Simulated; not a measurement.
**Cl2H4OSi (built from SMILES Cl[SiH2]Cl.O): a barrier at many levels of theory**

Aim: the barrier and energy of one elementary step (Si1–O7 formed, H2–H6 formed, Si1–H2 broken, H6–O7 broken) from LDA up to coupled cluster, on fixed structures, to see where each rung fails.

Method: single points in def2-TZVPP on PBE0-D4/def2-TZVP structures; program: unnamed code, Gaussian basis.

Levels: SPW92, PBE-D4, BLYP-D4, r2SCAN-D4, B97M-V, PBE0-D4, B3LYP-D4, r2SCAN0-D4, BHLYP-D4, CAM-B3LYP-D4, wB97X-V, wB97M-V, B2PLYP, PBE-QIDH, RPA on PBE, Hartree-Fock, MP2, CCSD, CCSD(T). The reference is CCSD(T) at the basis limit, from triple and quadruple zeta. Zero-point energies come from PBE0-D4 vibrations.

Correlated methods freeze the cores. B3LYP uses VWN-RPA correlation. B2PLYP carries no dispersion term here.

23 further runs of the same task are left out: 23 set aside as unsound or not needed.

### 1 Start, saddle and end, as given

Charge 0, multiplicity 1. The folders r, ts and p hold the start, the saddle and the end; their coordinates stand in the first inputs.

| pair | r (Å) | ts (Å) | p (Å) |
| --- | --- | --- | --- |
| Si1–O7 | 2.850 | 1.831 | 1.620 |
| H2–H6 | 2.868 | 1.098 | 0.748 |
| Si1–H2 | 1.471 | 1.682 | 4.016 |
| H6–O7 | 0.961 | 1.156 | 3.060 |

### 2 wB97M-V/def2-TZVPP

Input file r/in.yaml:

```yaml
crystal:
  periodic: [false, false, false]
  atoms:
    - {symbol: Si, position_ang: [-0.342021, -0.712983, -0.716998]}
    - {symbol: H, position_ang: [1.067721, -1.044845, -0.461253]}
    - {symbol: Cl, position_ang: [-1.034882, -2.112721, -2.053860]}
    - {symbol: Cl, position_ang: [-1.436700, -0.931360, 1.007234]}
    - {symbol: H, position_ang: [-0.608381, 0.603131, -1.316474]}
    - {symbol: H, position_ang: [1.264806, 0.939358, 1.600719]}
    - {symbol: O, position_ang: [0.899683, 1.347637, 0.811223]}
    - {symbol: H, position_ang: [0.189873, 1.911785, 1.129508]}
basis:
  gaussian: {orbitals: def2-TZVPP}
hamiltonian: {xc: {name: wB97M-V}}
```

Input file ts/in.yaml:

```yaml
crystal:
  periodic: [false, false, false]
  atoms:
    - {symbol: Si, position_ang: [-0.371642, -0.250879, -0.331077]}
    - {symbol: H, position_ang: [0.928741, -0.975546, 0.450875]}
    - {symbol: Cl, position_ang: [0.090822, -1.372473, -1.998299]}
    - {symbol: Cl, position_ang: [-1.622480, -1.071762, 1.094711]}
    - {symbol: H, position_ang: [-1.310528, 0.710097, -0.950825]}
    - {symbol: H, position_ang: [1.143474, 0.076083, 0.680163]}
    - {symbol: O, position_ang: [0.741482, 1.076026, 0.262454]}
    - {symbol: H, position_ang: [0.400230, 1.808454, 0.792097]}
basis:
  gaussian: {orbitals: def2-TZVPP}
hamiltonian: {xc: {name: wB97M-V}}
```

Input file p/in.yaml:

```yaml
crystal:
  periodic: [false, false, false]
  atoms:
    - {symbol: Si, position_ang: [-1.045149, 0.339040, -0.652891]}
    - {symbol: H, position_ang: [2.008927, -0.789084, 1.698989]}
    - {symbol: Cl, position_ang: [-0.434784, -0.965030, -2.101733]}
    - {symbol: Cl, position_ang: [-2.130828, -0.728322, 0.708763]}
    - {symbol: H, position_ang: [-1.886134, 1.383205, -1.248281]}
    - {symbol: H, position_ang: [2.387837, -0.840392, 1.055987]}
    - {symbol: O, position_ang: [0.219123, 1.068982, 0.048340]}
    - {symbol: H, position_ang: [0.881106, 0.531602, 0.490926]}
basis:
  gaussian: {orbitals: def2-TZVPP}
hamiltonian: {xc: {name: wB97M-V}}
```

No record of the launch command was kept for these runs.

After this run come: CCSD(T)/def2-TZVPP; MP2/def2-QZVPP; Vibrations of the start structure; Vibrations of the end structure.

Before running it: what results should come out? Wanted: barrier, CCSD(T)/CBS; reverse barrier, CCSD(T)/CBS; step energy, CCSD(T)/CBS; barrier with zero-point energy; step energy with zero-point energy; imaginary mode at the saddle; largest T1 diagnostic.

**Answer**, as computed:

| quantity | value |
| --- | --- |
| barrier, CCSD(T)/CBS | 168.1 kJ/mol |
| reverse barrier, CCSD(T)/CBS | 247.4 kJ/mol |
| step energy, CCSD(T)/CBS | -79.4 kJ/mol |
| barrier with zero-point energy | 161.8 kJ/mol |
| step energy with zero-point energy | -93.6 kJ/mol |
| imaginary mode at the saddle | 1333i cm⁻¹ |
| largest T1 diagnostic | 0.010 |

In words: Among the functionals B2PLYP lands nearest to CCSD(T)/CBS (-1.2 kJ/mol) and SPW92 farthest (-68.0 kJ/mol). By rung, the mean size of the error is: LDA 68.0, GGA 24.2, meta-GGA 18.6, hybrid 12.6, range-separated hybrid 5.0, double hybrid 4.6 kJ/mol. PBE-D4 gives a barrier 33.8 kJ/mol too low, outside chemical accuracy (1 kcal/mol, 4.2 kJ/mol). Every functional without exact exchange puts the barrier too low, the usual mark of self-interaction error, which favours the spread-out density of a saddle. The barrier rises with the share of exact exchange, from BLYP-D4 through B3LYP-D4 to BHLYP-D4 (-14.6, -4.8, +13.4 kJ/mol). Hartree-Fock, with no correlation, is off by +62.6 kJ/mol. Zero-point motion lowers the barrier by 6.2 kJ/mol.

Time and hardware: 135 of the runs behind this (inputs of 2 to 8 atoms) took 0.05 s to 1.8 min of wall time each (median 1.7 s), on 4 threads (processor not recorded). Among them: CCSD(T)/def2-QZVPP (2 runs, 2 to 3 atoms), 0.15 to 0.75 s each; B3LYP-D4/def2-TZVPP (7 runs, 2 to 8 atoms), 0.1 to 1.9 s each; CAM-B3LYP-D4/def2-TZVPP (7 runs, 2 to 8 atoms), 0.1 to 2 s each; B97M-V/def2-TZVPP (7 runs, 2 to 8 atoms), 0.15 to 6 s each; MP2/def2-QZVPP (5 runs, 5 to 8 atoms), 3 to 10 s each; PBE0-D4/def2-TZVP (2 runs, 8 atoms), 30 s to 1.8 min each. This isn't a like-for-like benchmark. The program was a development build.
